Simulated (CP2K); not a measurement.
# CH5GaO2 (SMILES [CH3][Ga]([OH])[OH]) at B3LYP/6-31G(d) (spherical functions)

Aim: the energy change on altering one bond length of CH5GaO2 at B3LYP/6-31G* (spherical functions), from 2 runs. 

Program for the calculation: CP2K 2026.2.

5 further runs of the same task are left out: 2 that didn't finish, 3 set aside as unsound or not needed.

### 1 The molecule

CH5GaO2: 9 atoms, total charge 0, spin state singlet. As SMILES, `[CH3][Ga]([OH])[OH]`. The coordinates come from a PBE0-D4/def2-TZVP relaxation. This is one conformer, not always the lowest.

Bond lengths: C1–Ga2 1.941 Å, Ga2–O3 1.791 Å, Ga2–O4 1.791 Å, C1–H5 1.090 Å, C1–H6 1.091 Å, C1–H7 1.091 Å, O3–H8 0.959 Å, O4–H9 0.959 Å. Some angles: C1–Ga2–O3 121.3°, C1–Ga2–O4 121.2°, O3–Ga2–O4 117.5°, Ga2–C1–H5 110.5°, Ga2–C1–H6 109.9°, Ga2–C1–H7 110.2°, Ga2–O3–H8 115.4°, Ga2–O4–H9 115.3°, H5–C1–H6 108.9°, H5–C1–H7 109.4°.

### 2 A single-point energy at B3LYP/6-31G(d) (spherical functions)

The input, run.inp:

```
&global
 project run
 run_type ENERGY
 print_level MEDIUM
&end global

&force_eval
 method Quickstep
 &dft
  basis_set_file_name ./6_31gs.basis
  potential_file_name POTENTIAL
  &qs
   method GAPW
   eps_default 1.0E-10
  &end qs
  &mgrid
   cutoff 280
   rel_cutoff 50
   ngrids 4
  &end mgrid
  &poisson
   periodic NONE
   poisson_solver MULTIPOLE
  &end poisson
  &scf
   scf_guess ATOMIC
   eps_scf 1.0E-07
   max_scf 150
   added_mos 5
   &diagonalization
    algorithm STANDARD
   &end diagonalization
   &mixing
    method DIRECT_P_MIXING
    alpha 0.4
   &end mixing
  &end scf
  &xc
   &xc_functional
    &hyb_gga_xc_b3lyp
    &end hyb_gga_xc_b3lyp
   &end xc_functional
   &hf
    fraction 0.2
    &screening
     eps_schwarz 1.0E-10
    &end screening
    &memory
     max_memory 1050
    &end memory
   &end hf
  &end xc
  &print
   &moments
    periodic F
    reference COM
    max_moment 1
   &end moments
   &mo ON
    energies T
    occupation_numbers T
    ndigits 6
    &each
     qs_scf 0
    &end each
    add_last NUMERIC
   &end mo
   &lowdin ON
   &end lowdin
   &hirshfeld OFF
   &end hirshfeld
  &end print
 &end dft
 &subsys
  &cell
   abc 8.8 10.7 11.8
   periodic NONE
  &end cell
  &coord
   C      4.410150     6.545400     4.309850
   Ga     4.248350     5.624400     6.010350
   O      4.508550     3.857300     6.138650
   O      3.834950     6.511600     7.510250
   H      4.530450     5.829300     3.497550
   H      5.275950     7.209700     4.327350
   H      3.524050     7.154700     4.126650
   H      4.411850     3.490300     7.019050
   H      3.779950     5.974400     8.302450
  &end coord
  &kind C
   basis_set 6-31Gs
   potential ALL
   lebedev_grid 194
   radial_grid 100
  &end kind
  &kind Ga
   basis_set 6-31Gs
   potential ALL
   lebedev_grid 194
   radial_grid 100
  &end kind
  &kind O
   basis_set 6-31Gs
   potential ALL
   lebedev_grid 194
   radial_grid 100
  &end kind
  &kind H
   basis_set 6-31Gs
   potential ALL
   lebedev_grid 194
   radial_grid 100
  &end kind
 &end subsys
&end force_eval
```

Launch:

```console
$ OMP_NUM_THREADS=1 cp2k.psmp -i run.inp > run.out 2>&1
```

Output:

```text
CP2K| version string:                                       CP2K version 2026.2
 CP2K| Input file name                                                   run.inp

 GLOBAL| Basis set file name                                      ./6_31gs.basis
 GLOBAL| Potential file name                                           POTENTIAL
 GLOBAL| Coordinate file name                                      __STD_INPUT__
 GLOBAL| Method name                                                        CP2K
 GLOBAL| Project name                                                        run
 GLOBAL| Run type                                                         ENERGY
 GLOBAL| FFT library                                                       FFTW3
 GLOBAL| Diagonalization library                                       ScaLAPACK
 GLOBAL| Global print level                                               MEDIUM
 GLOBAL| Total number of message passing processes                             1
 GLOBAL| Number of threads for this process                                    1
 GLOBAL| CPU model name                     Intel(R) Xeon(R) Processor @ 2.70GHz

 CELL| Volume [angstrom^3]:                                          1111.088000
 CELL| Vector a [angstrom]:       8.800     0.000     0.000   |a| =     8.800000
 CELL| Vector b [angstrom]:       0.000    10.700     0.000   |b| =    10.700000
 CELL| Vector c [angstrom]:       0.000     0.000    11.800   |c| =    11.800000
 CELL| Angle (b,c), alpha [degree]:                                    90.000000
 CELL| Angle (a,c), beta  [degree]:                                    90.000000
 CELL| Angle (a,b), gamma [degree]:                                    90.000000
 CELL| Numerically orthorhombic:                                             YES
 CELL| Periodicity                                                          NONE

 GENERATE|  Preliminary Number of Bonds generated:                             0
 GENERATE|  Achieved consistency in connectivity generation.

 PW_GRID| Information for grid number                                          1
 PW_GRID| Cutoff [a.u.]                                                     22.9
 PW_GRID| spherical cutoff:                                                   NO
 PW_GRID|   Bounds   1              0      49                Points:          50
 PW_GRID|   Bounds   2              0      49                Points:          50
 PW_GRID|   Bounds   3              0      49                Points:          50
 PW_GRID| Volume element (a.u.^3)  0.5998E-01     Volume (a.u.^3)      7497.9936
 PW_GRID| Grid span                                                    HALFSPACE

 DFT| Spin restricted Kohn-Sham (RKS) calculation                            RKS
 DFT| Multiplicity                                                             1
 DFT| Number of spin states                                                    1
 DFT| Charge                                                                   0
 DFT| Self-interaction correction (SIC)                                       NO
 DFT| Cutoffs: density                                              1.000000E-10
 DFT|          gradient                                             1.000000E-10
 DFT|          tau                                                  1.000000E-10
 DFT|          cutoff_smoothing_range                               0.000000E+00
 DFT| XC density smoothing                                                  NONE
 DFT| XC derivatives                                                          PW

 FUNCTIONAL| HYB_GGA_XC_B3LYP:
 FUNCTIONAL| {scale=1.000, spin-unpolarized}

[... 248 lines left out ...]
  Step     Update method      Time    Convergence         Total energy    Change
[... 1 line left out ...]
  Decoupling Energy:                                              -0.0000609623
[... 2 lines left out ...]
  Decoupling Energy:                                              -0.0000394094
[... 1 line left out ...]
  Decoupling Energy:                                              -0.0000168411
[... 1 line left out ...]
  Decoupling Energy:                                              -0.0000068985
[... 1 line left out ...]
  Decoupling Energy:                                              -0.0000009448
[... 1 line left out ...]
  Decoupling Energy:                                               0.0000025423
[... 1 line left out ...]
  Decoupling Energy:                                               0.0000046390
[... 1 line left out ...]
  Decoupling Energy:                                               0.0000079763
     8 DIIS/Diag.  0.12E-03    3.1     0.00080590     -2116.2324164764  7.51E-03
  Decoupling Energy:                                               0.0000080395
     9 DIIS/Diag.  0.11E-03    3.0     0.00059773     -2116.2324165267 -5.03E-08
  Decoupling Energy:                                               0.0000079749
    10 DIIS/Diag.  0.79E-04    2.9     0.00027370     -2116.2324165350 -8.30E-09
  Decoupling Energy:                                               0.0000080008
    11 DIIS/Diag.  0.17E-04    2.9     0.00000611     -2116.2324165548 -1.98E-08
  Decoupling Energy:                                               0.0000080006
    12 DIIS/Diag.  0.65E-05    2.8     0.00000228     -2116.2324165549 -9.37E-11
  Decoupling Energy:                                               0.0000080019
    13 DIIS/Diag.  0.12E-05    3.3     0.00000129     -2116.2324165549 -1.59E-11
  Decoupling Energy:                                               0.0000080015
    14 DIIS/Diag.  0.76E-06    3.1     0.00000023     -2116.2324165549  1.82E-12
  Decoupling Energy:                                               0.0000080015
    15 DIIS/Diag.  0.18E-06    2.9     0.00000010     -2116.2324165549 -2.27E-12
  Decoupling Energy:                                               0.0000080015
    16 DIIS/Diag.  0.12E-06    2.8     0.00000003     -2116.2324165549  0.00E+00

  *** SCF run converged in    16 steps ***

  Electronic density on regular grids:        -36.3790441672       21.6209558328
  Core density on regular grids:               58.0000000000        0.0000000000
  Hard and soft densities (Lebedev):          -76.0452013922      -54.4242461832
  Total Rho_soft + Rho1_hard - Rho1_soft      -57.9999993762
  Total charge density (r-space):               0.0000006238
  Total Rho_soft + Rho0_soft (g-space):        -0.0000034043

  Overlap energy of the core charge distribution:               0.00000286170095
  Self energy of the core charge distribution:               -735.23657093994541
  Core Hamiltonian energy:                                  -1504.36279191912990
  Hartree energy:                                             167.90173859944244
  Exchange-correlation energy:                                -18.85783774563472
  Hartree-Fock Exchange energy:                               -19.38192738902698

  GAPW| Exc from hard and soft atomic rho1:                   -61.42186966964449
  GAPW| local Eh = 1 center integrals:                         55.12683964731031

  Total energy:                                             -2116.23241655492802

 MO| EIGENVALUES AND OCCUPATION NUMBERS
 MO|
 MO|  Index      Eigenvalue [a.u.]        Eigenvalue [eV]             Occupation
 MO|      1            -372.546842          -10137.515114               2.000000
 MO|      2             -45.939635           -1250.081054               2.000000
 MO|      3             -40.697350           -1107.431212               2.000000
[... 30 lines of this table left out ...]
 MO|     34               0.118779               3.232142               0.000000
 MO| Sum:                                                              58.000000
 MO| E(Fermi):           -0.288904 a.u.         -7.861473 eV
 MO| Band gap:            0.272155 a.u.          7.405726 eV

 !-----------------------------------------------------------------------------!
                     Mulliken Population Analysis

 #  Atom  Element  Kind  Atomic population                           Net charge
       1     C        1          6.533916                             -0.533916
       2     Ga       2         30.404798                              0.595202
       3     O        3          8.716787                             -0.716787
[... 5 lines of this table left out ...]
       9     H        4          0.590200                              0.409800
 # Total charge                             58.000000                  0.000000

 !-----------------------------------------------------------------------------!

 LOWDIN POPULATION ANALYSIS

 #  Atom  Element  Kind  Atomic population                           Net charge
       1     C        1          6.529144                             -0.529144
       2     Ga       2         30.650362                              0.349638
       3     O        3          8.482418                             -0.482418
[... 5 lines of this table left out ...]
       9     H        4          0.674622                              0.325378
 # Total charge                             58.000000                 -0.000000

 ELECTRIC/MAGNETIC MOMENTS
  Reference Point [Bohr]              8.02463736     10.60522829     11.40286686
  Charges
    Electronic=    -58.00000000    Core=    58.00000000    Total=     0.00000000
  Dipoles are based on the traditional operator.
  Dipole moment [Debye]
    X= -0.5247872E-01 Y= -0.3660120E+00 Z=  0.6985453E+00  Total=      0.7903697

 ENERGY| Total FORCE_EVAL ( QS ) energy [hartree]          -2116.232416554928022

 MEMORY| Estimated peak process memory [MiB]                                 687

 -------------------------------------------------------------------------------
 ----                             MULTIGRID INFO                            ----
 -------------------------------------------------------------------------------
 count for grid        1:          22147          cutoff [a.u.]          140.00
 count for grid        2:           1839          cutoff [a.u.]           46.67
 count for grid        3:            653          cutoff [a.u.]           15.56
 count for grid        4:             79          cutoff [a.u.]            5.19
 total gridlevel count  :          24718

 -------------------------------------------------------------------------------
 -                                                                             -
 -                                T I M I N G                                  -
 -                                                                             -
 -------------------------------------------------------------------------------
 SUBROUTINE                       CALLS  ASD         SELF TIME        TOTAL TIME
                                MAXIMUM       AVERAGE  MAXIMUM  AVERAGE  MAXIMUM
 CP2K                                 1  1.0    0.019    0.019   79.326   79.326
 qs_energies                          1  2.0    0.000    0.000   78.577   78.577
 scf_env_do_scf                       1  3.0    0.000    0.000   78.205   78.205
 scf_env_do_scf_inner_loop           16  4.0    0.003    0.003   78.205   78.205
 qs_ks_update_qs_env                 16  5.0    0.000    0.000   74.731   74.731
 rebuild_ks_matrix                   16  6.0    0.000    0.000   74.728   74.728
 qs_ks_build_kohn_sham_matrix        16  7.0    0.009    0.009   74.728   74.728
 qs_vxc_create                       16  8.0    0.001    0.001   29.105   29.105
 xc_vxc_pw_create                    16  9.0    0.246    0.246   29.103   29.103
 xc_functional_eval                 304 10.1    0.009    0.009   23.624   23.624
 libxc_lda_eval                     304 11.1   23.601   23.601   23.615   23.615
 xc_rho_set_and_dset_create          16 10.0    0.237    0.237   22.942   22.942
 calculate_vxc_atom                  16  8.0    0.770    0.770   19.010   19.010
 hfx_ks_matrix                       16  8.0    0.002    0.002   18.555   18.555
 integrate_four_center               16  9.0    0.009    0.009   18.552   18.552
 -------------------------------------------------------------------------------

 -------------------------------------------------------------------------------
```

Run time: 81 s. Hardware: 1 thread of Intel Xeon at 2.70GHz, shared host; peak memory 0.67 GiB.

(Continued in part 2 of 2.)
